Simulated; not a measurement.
# Li2B3As3: a trial structure relaxed

The task: take a trial cell of Li2B3As3 to zero force and stress.

Computed with an electronic-structure code (DFT PBE, scalar-relativistic, plane waves, PAW, unless a step's input says otherwise).

### 1 Starting point

Symmetry: P-62m, No. 189, hexagonal system. The conventional cell has a = 6.247 Å, b = 6.247 Å, c = 2.200 Å, α = 90.00°, β = 90.00°, γ = 120.00°. Li (site symmetry -6) has 2 Li at 2.20 Å and 6 B at 2.36 Å and 6 As at 2.36 Å as nearest neighbours. B (site symmetry m2m) has 3 As at 2.08 Å and 2 B at 2.20 Å and 4 Li at 2.36 Å as nearest neighbours. Around As (site symmetry m2m) lie 3 B at 2.08 Å and 2 As at 2.20 Å and 4 Li at 2.36 Å.

Structure file:

```cif
data_structure
_symmetry_space_group_name_H-M 'P 1'
_symmetry_Int_Tables_number 1
_cell_length_a 6.2471
_cell_length_b 6.2471
_cell_length_c 2.2000
_cell_angle_alpha 90.000
_cell_angle_beta 90.000
_cell_angle_gamma 120.000
_cell_volume 74.36
loop_
_atom_site_label
_atom_site_type_symbol
_atom_site_fract_x
_atom_site_fract_y
_atom_site_fract_z
_atom_site_occupancy
Li1 Li 0.33333 0.66667 0.50000 1
Li2 Li 0.66667 0.33333 0.50000 1
B1 B 0.00000 0.33333 0.00000 1
B2 B 0.66667 0.66667 0.00000 1
B3 B 0.33333 0.00000 0.00000 1
As1 As 0.66667 0.00000 0.00000 1
As2 As 0.33333 0.33333 0.00000 1
As3 As 0.00000 0.66667 0.00000 1
```

The cell is invented: Li between sheets of the BeAs type, stage 1 (P-62m, No. 189). The dimensions are guesses.

### 2 A first look at the guess

File input.yaml:

```yaml
crystal:
  lattice:
    - [6.24714669, 0.0, 0.0]
    - [-3.12357334, 5.41018773, 0.0]
    - [0.0, 0.0, 2.2]
  atoms:
    - { symbol: Li, position: [0.33333333, 0.66666667, 0.5] }
    - { symbol: Li, position: [0.66666667, 0.33333333, 0.5] }
    - { symbol: B, position: [0.0, 0.33333333, 0.0] }
    - { symbol: B, position: [0.66666667, 0.66666667, 0.0] }
    - { symbol: B, position: [0.33333333, 0.0, 0.0] }
    - { symbol: As, position: [0.66666667, 0.0, 0.0] }
    - { symbol: As, position: [0.33333333, 0.33333333, 0.0] }
    - { symbol: As, position: [0.0, 0.66666667, 0.0] }
basis:
  ecutwfc: 420
kpoints:
  mp_grid: { grid: [3, 3, 8] }
hamiltonian:
  xc: pbe
scf:
  occupations: { method: gaussian, width: 0.1 }
  lower_state_search: "off"
output:
  forces: true
  stress: true
  eigenvalues: true
```

The run is started by

```
$ dft run input.yaml --threads 1 --pin off --max-ram 2048MiB --backend cpu --events-out ev --progress --plain --runs-dir out
```

The log of the run, shortened:

```text
[...]
SCF converged after 8 iterations
Free energy (F): -15436.052923 eV
[...]
E sigma→0 (E₀):  -15436.044359 eV
Entropy (-TS):   -0.017128 eV (-2.141 meV/atom)
Fermi energy:    14.935078 eV
[...]
--- Forces (eV/Å), atoms counted from 1 ---
  atom   1  Li    -0.00000000     0.00000000     0.00000000
  atom   2  Li    -0.00000000    -0.00000000     0.00000000
  atom   3  B     -0.06614202     0.11456134     0.00000000
  atom   4  B     -0.06614202    -0.11456134     0.00000000
  atom   5  B      0.13228404    -0.00000000     0.00000000
  atom   6  As     1.65959637    -0.00000000     0.00000000
  atom   7  As    -0.82979818    -1.43725261     0.00000000
  atom   8  As    -0.82979818     1.43725261     0.00000000
[...]
--- Stress (GPa, compression-positive) ---
       41.376513      -0.000000       0.000000
       -0.000000      41.376513       0.000000
        0.000000       0.000000      93.808859
  P = ⅓ Tr σ = 58.8540 GPa (588.540 kbar)
--- Band table (eV; the first three rows and the last of 15) ---
[...]
```

It took 2.8 s on 1 thread of Intel Xeon 6975P-C (Granite Rapids), shared host; peak memory 0.38 GiB.

The probe gives pressure 58.9 GPa, largest force 1.66 eV/Å, gap on this mesh none (metal). A guess like this is first relaxed loosely on the coarse mesh.

### 3 Coarse relaxation

input.yaml, as its differences from that of step 2:

```diff
@@ -27 +27,6 @@
   eigenvalues: true
+relax:
+  adjacent_minimum: "off"
+  f_tol: 0.04
+  max_steps: 70
+  cell: { stress_tol: 0.4 }
```

The run is started by

```
$ dft run input.yaml --threads 1 --pin off --max-ram 2048MiB --backend cpu --events-out ev --progress --plain --runs-dir out
```

The log of the run:

```text
Warning: RAYON_NUM_THREADS=1 ignored (pool sized by the plan → 1); use --threads N
Engine: dft, x86_64-unknown-linux-gnu
Pseudopotentials: kind: paw
Pseudopotential: Li, paw, valence charge 3, recommended cutoff 420 eV (normal), Li.paw
Pseudopotential: B, paw, valence charge 3, recommended cutoff 420 eV (normal), B.paw
Pseudopotential: As, paw, valence charge 15, recommended cutoff 420 eV (normal), As.paw
Functional definition: PBE
  parameter kappa = 0.804
  parameter beta = 0.06672455060314922
  exchange = pbe_x(kappa = kappa, mu = beta*pi^2/3)
  correlation = pbe_c(beta = beta)
Crystal: 8 atoms, lattice volume = 74.356 Å³
Basis set: ecut = 420 eV, 1459 PW (Γ), exchange–correlation on 90×90×30 points (8 copies of the dense FFT grid, shifted against one another)
Bands: 38, of which v1, the nominal top of the filled ones, is band 30 counted from 1 (29 counted from 0)
Symmetry: 12 space group operations
Space group: P-62m (ITA 189), of the structure as read, at distance tolerance 4.2e-5 Å
k-points: 15 of 72 (time reversal used)
Non-local potential: Li, projectors of the file, l = 0: 3, l = 1: 2, l = 2: 1
Non-local potential: B, projectors of the file, l = 0: 2, l = 1: 2, l = 2: 1
Non-local potential: As, projectors of the file, l = 0: 2, l = 1: 2, l = 2: 3, l = 3: 1
PAW form: soft (Blöchl's): semilocal exchange-correlation on the pseudo side does not see the compensation charge
PAW one-centre angular grid: Li, 110 points (default); XC on 64 Gauss nodes
PAW one-centre angular grid: B, 110 points (default); XC on 64 Gauss nodes
PAW one-centre angular grid: As, 590 points (default); XC on 64 Gauss nodes
Initial density: superposition of atomic densities (neutral atoms: chi_scale 0, normalization atom), corrected by the library's trained network
Initial wavefunctions: pseudopotential atomic-orbital guess
Functional: x = pbe(κ = 0.804, μ = 0.2195149727645171), c = pbe(β = 0.06672455060314922)
SCF iter   1: F=—  HF=-15436.101528 eV  |F-HF|=—  |Δ(HF+E_count)|=         —  Δρ=1.16e-2  dr2=1.66e-1  ethr=1.77e-3  ⟨swp⟩=6.8  Hψ=2489  notcnv=0  defer=3
preconditioner: auto → Resta (q_TF=auto, 2.632 Å⁻¹)  ε∞=4.8  [insulator: Δε(μ)=0.165 eV  Ē_g=11.335 eV  σ=0.100 eV  W_gap=0.62  n_scr=18 (ndim 8)  ℏωp=22.0 eV  f_vac=0.006  D(μ)=3.63/eV (n_scr^D=20)  ε∞_Penn≈4.8]
SCF iter   2: F=—  HF=-15436.059215 eV  |F-HF|=—  |Δ(HF+E_count)|=   4.23e-2  Δρ=4.69e-3  dr2=2.41e-2  ethr=2.77e-4  ⟨swp⟩=2.0  Hψ=789  notcnv=0  defer=32
preconditioner: auto → Kerker (q_TF=auto, 2.632 Å⁻¹)  [metal: Δε(μ)=0.103 eV  Ē_g=11.347 eV  σ=0.100 eV  W_gap=0.43  n_scr=18 (ndim 8)  ℏωp=22.0 eV  f_vac=0.005  D(μ)=3.40/eV (n_scr^D=20)]
SCF iter   3: F=—  HF=-15436.053284 eV  |F-HF|=—  |Δ(HF+E_count)|=   5.93e-3  Δρ=1.26e-3  dr2=1.55e-3  ethr=4.02e-5  ⟨swp⟩=2.0  Hψ=683  notcnv=0  defer=32
SCF iter   4: F=—  HF=-15436.052934 eV  |F-HF|=—  |Δ(HF+E_count)|=   3.49e-4  Δρ=2.88e-4  dr2=9.41e-5  ethr=2.59e-6  ⟨swp⟩=2.0  Hψ=701  notcnv=0  defer=32
SCF iter   5: F=—  HF=-15436.052922 eV  |F-HF|=—  |Δ(HF+E_count)|=   1.18e-5  Δρ=1.12e-4  dr2=9.74e-6  ethr=1.57e-7  ⟨swp⟩=2.0  Hψ=954  notcnv=0  defer=32
SCF iter   6: F=—  HF=-15436.052923 eV  |F-HF|=—  |Δ(HF+E_count)|=   5.15e-7  Δρ=3.66e-5  dr2=1.97e-6  ethr=1.62e-8  ⟨swp⟩=2.0  Hψ=933  notcnv=0  defer=32
SCF iter   7: F=—  HF=-15436.052923 eV  |F-HF|=—  |Δ(HF+E_count)|=   4.23e-7  Δρ=1.47e-5  dr2=5.18e-7  ethr=3.28e-9  ⟨swp⟩=2.0  Hψ=946  notcnv=0  defer=32
SCF iter   8: F=-15436.052923 eV  HF=-15436.052923 eV  |F-HF|=2.91e-8  |Δ(HF+E_count)|=   8.35e-8  Δρ=4.67e-6  dr2=5.90e-8  ethr=1.67e-10  ⟨swp⟩=8.3  Hψ=2813  notcnv=0
SCF 1 converged in 8 iterations: F = -15436.052923 eV  dr2 = 5.90e-8
relax step   1: F+E_penalty+E_count = -15436.05292344 eV  Δ(F+E_penalty+E_count) = +0.000e0 eV  max|allowed force component| = 1.660e0 eV/Å  Δτ_max = 0.0000 Å  P = +58.854 GPa  Ω = 74.356 Å³  (8 SCF iters, dr2 threshold 1.00e-7 eV, accepted)
Crystal: 8 atoms, lattice volume = 80.978 Å³
Basis set: ecut = 420 eV, 1591 PW (Γ), exchange–correlation on 90×90×30 points (8 copies of the dense FFT grid, shifted against one another)
Initial density: handed on by an earlier stage of this run
Initial wavefunctions: those handed on with the density
iter 1 solved again at ethr=2.78e-4 eV; its pass at ethr=3.10e-3 eV (dr2=1.67e-1 eV) is discarded
SCF iter   1: F=—  HF=-15438.513644 eV  |F-HF|=—  |Δ(HF+E_count)|=         —  Δρ=1.00e-2  dr2=1.69e-1  ethr=2.78e-4  ⟨swp⟩=1.5  Hψ=2808  notcnv=0
preconditioner: auto → Kerker (q_TF=auto, 2.595 Å⁻¹)  [metal: Δε(μ)=0.154 eV  Ē_g=10.751 eV  σ=0.100 eV  W_gap=0.50  n_scr=18 (ndim 8)  ℏωp=21.0 eV  f_vac=0.008  D(μ)=3.34/eV (n_scr^D=20)]
SCF iter   2: F=—  HF=-15438.484151 eV  |F-HF|=—  |Δ(HF+E_count)|=   2.95e-2  Δρ=5.54e-3  dr2=6.28e-2  ethr=2.78e-4  ⟨swp⟩=1.9  Hψ=696  notcnv=0
SCF iter   3: F=—  HF=-15438.470415 eV  |F-HF|=—  |Δ(HF+E_count)|=   1.37e-2  Δρ=1.42e-3  dr2=5.97e-3  ethr=1.05e-4  ⟨swp⟩=2.6  Hψ=992  notcnv=0
SCF iter   4: F=—  HF=-15438.469644 eV  |F-HF|=—  |Δ(HF+E_count)|=   7.71e-4  Δρ=8.27e-4  dr2=1.86e-3  ethr=9.95e-6  ⟨swp⟩=2.0  Hψ=987  notcnv=0
SCF iter   5: F=—  HF=-15438.469194 eV  |F-HF|=—  |Δ(HF+E_count)|=   4.49e-4  Δρ=4.37e-4  dr2=2.47e-4  ethr=3.10e-6  ⟨swp⟩=2.0  Hψ=993  notcnv=0
SCF iter   6: F=—  HF=-15438.469296 eV  |F-HF|=—  |Δ(HF+E_count)|=   1.02e-4  Δρ=1.17e-4  dr2=1.30e-5  ethr=4.11e-7  ⟨swp⟩=2.0  Hψ=993  notcnv=0
SCF iter   7: F=-15438.469302 eV  HF=-15438.469301 eV  |F-HF|=6.46e-7  |Δ(HF+E_count)|=   5.26e-6  Δρ=3.16e-5  dr2=7.61e-7  ethr=1.33e-9  ⟨swp⟩=4.8  Hψ=3035  notcnv=0
the search or the solves at the SCF's close seem to have found levels that the self-consistency loop had missed (the run counts 1). By its estimate they hold under 1e-12 electrons; where the run keeps them, the occupations were computed again with them
SCF 2 converged in 7 iterations: F = -15438.469302 eV  dr2 = 7.61e-7
relax step   2: F+E_penalty+E_count = -15438.46930190 eV  Δ(F+E_penalty+E_count) = -2.416e0 eV  max|allowed force component| = 1.244e0 eV/Å  Δτ_max = 0.0270 Å  P = +34.777 GPa  Ω = 80.978 Å³  energy of the carried Pulay correction = -4.841e-3 eV  (7 SCF iters, dr2 threshold 8.00e-7 eV, accepted)
Crystal: 8 atoms, lattice volume = 87.331 Å³
Basis set: ecut = 420 eV, 1713 PW (Γ), exchange–correlation on 90×90×30 points (8 copies of the dense FFT grid, shifted against one another)
iter 1 solved again at ethr=2.13e-4 eV; its pass at ethr=3.10e-3 eV (dr2=1.28e-1 eV) is discarded
SCF iter   1: F=—  HF=-15440.035172 eV  |F-HF|=—  |Δ(HF+E_count)|=         —  Δρ=8.61e-3  dr2=1.28e-1  ethr=2.13e-4  ⟨swp⟩=1.7  Hψ=3240  notcnv=0
preconditioner: auto → Resta (q_TF=auto, 2.563 Å⁻¹)  ε∞=4.9  [insulator: Δε(μ)=0.218 eV  Ē_g=10.202 eV  σ=0.100 eV  W_gap=0.86  n_scr=18 (ndim 8)  ℏωp=20.3 eV  f_vac=0.007  D(μ)=0.80/eV (n_scr^D=6)  ε∞_Penn≈4.9]
SCF iter   2: F=—  HF=-15440.006013 eV  |F-HF|=—  |Δ(HF+E_count)|=   2.92e-2  Δρ=3.67e-3  dr2=1.89e-2  ethr=2.13e-4  ⟨swp⟩=2.1  Hψ=790  notcnv=0
SCF iter   3: F=—  HF=-15440.002822 eV  |F-HF|=—  |Δ(HF+E_count)|=   3.19e-3  Δρ=1.07e-3  dr2=8.96e-4  ethr=3.15e-5  ⟨swp⟩=2.1  Hψ=767  notcnv=0
SCF iter   4: F=—  HF=-15440.003059 eV  |F-HF|=—  |Δ(HF+E_count)|=   2.37e-4  Δρ=2.78e-4  dr2=1.00e-4  ethr=1.49e-6  ⟨swp⟩=2.1  Hψ=951  notcnv=0
SCF iter   5: F=—  HF=-15440.003042 eV  |F-HF|=—  |Δ(HF+E_count)|=   1.69e-5  Δρ=1.27e-4  dr2=1.72e-5  ethr=1.67e-7  ⟨swp⟩=2.0  Hψ=994  notcnv=0
SCF iter   6: F=—  HF=-15440.003056 eV  |F-HF|=—  |Δ(HF+E_count)|=   1.38e-5  Δρ=3.76e-5  dr2=1.55e-6  ethr=2.86e-8  ⟨swp⟩=2.0  Hψ=765  notcnv=0
SCF iter   7: F=-15440.003058 eV  HF=-15440.003058 eV  |F-HF|=5.87e-8  |Δ(HF+E_count)|=   1.93e-6  Δρ=9.30e-6  dr2=7.94e-8  ethr=1.33e-9  ⟨swp⟩=6.9  Hψ=2619  notcnv=0
SCF 3 converged in 7 iterations: F = -15440.003058 eV  dr2 = 7.94e-8
relax step   3: F+E_penalty+E_count = -15440.00305774 eV  Δ(F+E_penalty+E_count) = -1.534e0 eV  max|allowed force component| = 7.690e-1 eV/Å  Δτ_max = 0.0428 Å  P = +19.135 GPa  Ω = 87.331 Å³  energy of the carried Pulay correction = -9.116e-3 eV  (7 SCF iters, dr2 threshold 8.00e-7 eV, accepted)
[... from here on, the SCF cycles and remarks between the steps are left out ...]
relax step   4: F+E_penalty+E_count = -15440.83104506 eV  Δ(F+E_penalty+E_count) = -8.280e-1 eV  max|allowed force component| = 4.239e-1 eV/Å  Δτ_max = 0.0407 Å  P = +8.683 GPa  Ω = 92.982 Å³  energy of the carried Pulay correction = -1.265e-2 eV  (8 SCF iters, dr2 threshold 8.00e-7 eV, accepted)
relax step   5: F+E_penalty+E_count = -15441.18133145 eV  Δ(F+E_penalty+E_count) = -3.503e-1 eV  max|allowed force component| = 1.895e-1 eV/Å  Δτ_max = 0.0556 Å  P = +1.826 GPa  Ω = 97.612 Å³  energy of the carried Pulay correction = -1.537e-2 eV  (6 SCF iters, dr2 threshold 8.00e-7 eV, accepted)
relax step   6: F+E_penalty+E_count = -15441.20563654 eV  Δ(F+E_penalty+E_count) = -2.431e-2 eV  max|allowed force component| = 1.609e-1 eV/Å  Δτ_max = 0.0232 Å  P = +0.319 GPa  Ω = 98.822 Å³  energy of the carried Pulay correction = -1.606e-2 eV  (5 SCF iters, dr2 threshold 8.00e-7 eV, accepted)
relax step   7: F+E_penalty+E_count = -15441.21239586 eV  Δ(F+E_penalty+E_count) = -6.759e-3 eV  max|allowed force component| = 8.386e-2 eV/Å  Δτ_max = 0.0155 Å  P = +0.234 GPa  Ω = 98.865 Å³  energy of the carried Pulay correction = -1.608e-2 eV  (7 SCF iters, dr2 threshold 8.00e-7 eV, accepted)
relax step   8: F+E_penalty+E_count = -15441.21513762 eV  Δ(F+E_penalty+E_count) = -2.742e-3 eV  max|allowed force component| = 4.864e-3 eV/Å  Δτ_max = 0.0212 Å  P = -0.142 GPa  Ω = 99.155 Å³  energy of the carried Pulay correction = -1.625e-2 eV  (6 SCF iters, dr2 threshold 4.40e-7 eV, accepted)
relax step   9: F+E_penalty+E_count = -15441.32246183 eV  Δ(F+E_penalty+E_count) = -1.073e-1 eV  max|allowed force component| = 2.824e-3 eV/Å  Δτ_max = 0.0000 Å  P = +1.017 GPa  Ω = 99.155 Å³  stress off target by 2.60e0 GPa  SCF on the basis re-selected at this cell (its energy is not comparable with the rows above)  (6 SCF iters)
relax step  10: F+E_penalty+E_count = -15441.33011452 eV  Δ(F+E_penalty+E_count) = -7.653e-3 eV  max|allowed force component| = 5.948e-3 eV/Å  Δτ_max = 0.0034 Å  P = +0.184 GPa  Ω = 100.244 Å³  energy of the carried Pulay correction = -5.361e-4 eV  (6 SCF iters, dr2 threshold 8.00e-7 eV, accepted)
relax step  11: F+E_penalty+E_count = -15441.33032939 eV  Δ(F+E_penalty+E_count) = -2.149e-4 eV  max|allowed force component| = 9.722e-4 eV/Å  Δτ_max = 0.0006 Å  P = -0.005 GPa  Ω = 100.497 Å³  energy of the carried Pulay correction = -6.669e-4 eV  (4 SCF iters, dr2 threshold 6.65e-7 eV, accepted)
iter 1 solved again at ethr=6.02e-8 eV; its pass at ethr=3.10e-3 eV (dr2=3.61e-5 eV) is discarded
SCF iter   1: F=—  HF=-15441.330893 eV  |F-HF|=—  |Δ(HF+E_count)|=         —  Δρ=3.54e-5  dr2=2.82e-7  ethr=6.02e-8  ⟨swp⟩=2.7  Hψ=3582  notcnv=0
preconditioner: auto → Kerker (q_TF=auto, 2.504 Å⁻¹)  [metal: Δε(μ)=0.079 eV  Ē_g=9.237 eV  σ=0.100 eV  W_gap=0.43  n_scr=20 (ndim 8)  ℏωp=18.9 eV  f_vac=0.002  D(μ)=2.51/eV (n_scr^D=12)]
SCF iter   2: F=—  HF=-15441.330952 eV  |F-HF|=—  |Δ(HF+E_count)|=   5.93e-5  Δρ=1.93e-5  dr2=1.88e-7  ethr=4.70e-10  ⟨swp⟩=2.0  Hψ=1019  notcnv=0
SCF iter   3: F=—  HF=-15441.330954 eV  |F-HF|=—  |Δ(HF+E_count)|=   1.74e-6  Δρ=7.53e-6  dr2=9.66e-8  ethr=3.13e-10  ⟨swp⟩=1.3  Hψ=575  notcnv=0
SCF iter   4: F=—  HF=-15441.330954 eV  |F-HF|=—  |Δ(HF+E_count)|=   1.24e-7  Δρ=3.38e-6  dr2=1.09e-8  ethr=1.61e-10  ⟨swp⟩=2.0  Hψ=753  notcnv=0
SCF iter   5: F=-15441.330954 eV  HF=-15441.330954 eV  |F-HF|=5.28e-11  |Δ(HF+E_count)|=   5.45e-8  Δρ=4.26e-7  dr2=2.19e-10  ethr=8.53e-12  ⟨swp⟩=4.8  Hψ=1961  notcnv=0
SCF 12 converged in 5 iterations: F = -15441.330954 eV  dr2 = 2.19e-10
relax step  12: F+E_penalty+E_count = -15441.33095386 eV  Δ(F+E_penalty+E_count) = -6.245e-4 eV  max|allowed force component| = 9.048e-4 eV/Å  Δτ_max = 0.0000 Å  P = -0.007 GPa  Ω = 100.497 Å³  stress off target by 1.15e-2 GPa  SCF on the basis re-selected at this cell (its energy is not comparable with the rows above)  (5 SCF iters)
basis re-selected at this cell: Δ(F+E_penalty+E_count) = -6.245e-4 eV, ΔP = -0.001 GPa vs the last step (what re-selecting the basis moved, of the pressure what is left beyond the Pulay correction that the steps carried, after the strain that the cell walked since its last selection, with what the two solves' SCF thresholds leave and, on support functions, any second-order correction that the steps lacked; it is no measure of the basis error at this ecutwfc). This SCF's stress stands 1.15e-2 GPa from its target on what of the cell is left free (relax.cell.stress_tol is 4.00e-1 GPa) and its largest allowed force component is 9.05e-4 eV/Å (relax.f_tol is 4.00e-2 eV/Å): within both
SCF converged after 5 iterations
Free energy (F): -15441.330954 eV
Harris-Foulkes:  -15441.330954 eV  (|F-HF|=5.28e-11)
Internal energy: -15441.318382 eV  (E = F + TS)
E sigma→0 (E₀):  -15441.324668 eV
Entropy (-TS):   -0.012572 eV (-1.572 meV/atom)
Fermi energy:    10.360001 eV
--- Per-component energies (eV) ---
  E_band       = -819.052666
  E_kinetic    = 486.456083
  E_local      = -5529.778860  (includes V_loc(G=0)·N_el)
  E_nonlocal   = -2038.022532
  E_hartree    = 2990.035344
  E_xc         = -353.137644
  E_vxc        = -377.172375  (∫ρ·V_xc dr)
  E_paw        = -5785.150752  (= ΣΔE_a)
  E_vpaw       = 659.393471  (= ΣTr[D̂ρ^β])
  E_aug_tail   = 0.000042  (compensation charges beyond the density's cutoff)
  E_ewald      = -5211.720062
  E_smearing   = -0.012572  (= −TS)
  E_closure    = -0.000000  (closes the sum)
  Σ components = -15441.330954   (vs F -15441.330954, Δ=0.00e0)
--- Forces (eV/Å), atoms counted from 1 ---
  atom   1  Li     0.00000000    -0.00000000     0.00000000
  atom   2  Li     0.00000000    -0.00000000     0.00000000
  atom   3  B      0.00038099    -0.00065990     0.00000000
  atom   4  B      0.00038099     0.00065990     0.00000000
  atom   5  B     -0.00076199     0.00000000     0.00000000
  atom   6  As    -0.00090477     0.00000000     0.00000000
  atom   7  As     0.00045238     0.00078355     0.00000000
  atom   8  As     0.00045238    -0.00078355     0.00000000
  max |Σ_I F_I| component: 7.67e-17 eV/Å
--- Stress (GPa, compression-positive) ---
       -0.011493      -0.000000       0.000000
       -0.000000      -0.011493       0.000000
        0.000000       0.000000       0.002794
  P = ⅓ Tr σ = -0.0067 GPa (-0.067 kbar)
--- Band table (eV; the first three rows and the last of 15) ---
  k-point 0: bands = ["-36.1887", "-36.1875", "-26.0682", "-26.0659", "-26.0659", "-26.0209", "-26.0209", "-26.0195", "-26.0188", "-26.0188", "-26.0158", "-26.0009", "-26.0001", "-26.0001", "-25.9924", "-25.9924", "-25.9922", "-4.5382", "-2.8283", "-2.8283", "0.8362", "0.8362", "3.3252", "3.4699", "6.8726", "6.8726", "7.8173", "10.4778", "10.4778", "12.9142", "13.1451", "13.1451", "13.7336", "13.7336", "14.9073", "15.3254", "15.3254", "16.0874"]
  k-point 1: bands = ["-36.1848", "-36.1836", "-26.0540", "-26.0517", "-26.0517", "-26.0203", "-26.0203", "-26.0188", "-26.0183", "-26.0183", "-26.0154", "-26.0055", "-26.0047", "-26.0047", "-25.9971", "-25.9971", "-25.9968", "-4.2650", "-2.5408", "-2.5408", "1.0963", "1.0963", "3.5566", "3.6584", "7.0974", "7.0974", "8.0499", "10.7233", "10.7319", "10.7319", "12.6992", "12.6992", "13.4307", "13.4307", "14.1899", "14.1899", "14.4665", "14.4665"]
  k-point 2: bands = ["-36.1752", "-36.1741", "-26.0236", "-26.0223", "-26.0223", "-26.0180", "-26.0180", "-26.0167", "-26.0159", "-26.0159", "-26.0144", "-26.0134", "-26.0126", "-26.0126", "-26.0084", "-26.0084", "-26.0079", "-3.4727", "-1.7030", "-1.7030", "1.8519", "1.8519", "4.1663", "4.1962", "7.3454", "7.7032", "7.7032", "8.7605", "9.4870", "9.4870", "10.9435", "10.9435", "11.6166", "11.6166", "14.4113", "14.4113", "14.8934", "14.8934"]
  k-point 14: bands = ["-36.1612", "-36.1612", "-26.0327", "-26.0313", "-26.0313", "-26.0244", "-26.0244", "-26.0237", "-26.0189", "-26.0174", "-26.0174", "-26.0159", "-26.0159", "-26.0126", "-25.9681", "-25.9668", "-25.9668", "-0.6050", "-0.4872", "-0.4872", "3.9435", "4.1630", "4.1630", "4.4812", "4.4812", "4.9553", "7.5396", "7.6511", "7.6511", "8.7843", "8.8504", "8.8504", "11.0801", "11.0801", "12.0351", "14.9065", "15.4516", "15.4516"]
--- Relaxed structure (10 steps of the walk, 10 accepted, 2 SCFs on fresh bases) ---
  F+E_penalty+E_count = -15441.33095386 eV   max|allowed force component| = 9.048e-4 eV/Å   (the final SCF, on the basis selected at the relaxed cell)
  cell:  # Å, volume = 100.4966 Å³
    - [6.565372451623623, -3.0338005491818644e-9, 0.0]
    - [-3.2826862231844625, 5.685779329929477, 0.0]
    - [0.0, 0.0, 2.692167421709949]
  atoms:
    - { symbol: Li, position: [0.33333333333333326, 0.6666666666666667, 0.5] }
    - { symbol: Li, position: [0.6666666666666666, 0.33333333333333337, 0.5] }
    - { symbol: B, position: [-2.7755575615628914e-17, 0.36008000606083496, 0.0] }
    - { symbol: B, position: [0.6399199939391652, 0.6399199939391652, 0.0] }
    - { symbol: B, position: [0.360080006060835, 1.1305664988491083e-18, 0.0] }
    - { symbol: As, position: [0.6959437426069466, 1.0101918932373357e-18, 0.0] }
    - { symbol: As, position: [0.3040562573930536, 0.3040562573930537, 0.0] }
    - { symbol: As, position: [-1.1102230246251565e-16, 0.6959437426069466, 0.0] }
```

Run time: 38 s. Hardware: 1 thread of Intel Xeon 6975P-C (Granite Rapids), shared host; peak memory 0.41 GiB.

Relaxation path:

```csv
step,E - E(step 1) (eV/cell),largest force component (eV/Å),pressure (GPa),volume (Å³)
1,0.0000,1.6596,58.85,74.36
2,-2.4164,1.2442,34.78,80.98
3,-3.9501,0.7690,19.13,87.33
4,-4.7781,0.4239,8.68,92.98
5,-5.1284,0.1895,1.83,97.61
6,-5.1527,0.1609,0.32,98.82
7,-5.1595,0.0839,0.23,98.87
8,-5.1622,0.0049,-0.14,99.16
9,-5.2695,0.0028,1.02,99.16
10,-5.2772,0.0059,0.18,100.24
11,-5.2774,0.0010,-0.01,100.50
12,-5.2780,0.0009,-0.01,100.50
```

Step 1 is the start. Steps 9, 12 each repeat the geometry before them on a plane-wave basis chosen anew, so the energy can jump there without any move.

|  | before | after | change |
| --- | --- | --- | --- |
| a (Å) | 6.247 | 6.565 | +5.1 % |
| b (Å) | 6.247 | 6.565 | +5.1 % |
| c (Å) | 2.200 | 2.692 | +22.4 % |
| volume (Å³/atom) | 9.29 | 12.56 | +35.2 % |
| shortest distance (Å) | 2.082 | 2.203 | +5.8 % |
| space group (0.01 Å) | P-62m | P-62m | same |

Forces and stress were held to the start's 12 operations: a distortion of lower symmetry was not tested.

(Continued in part 2 of 3.)
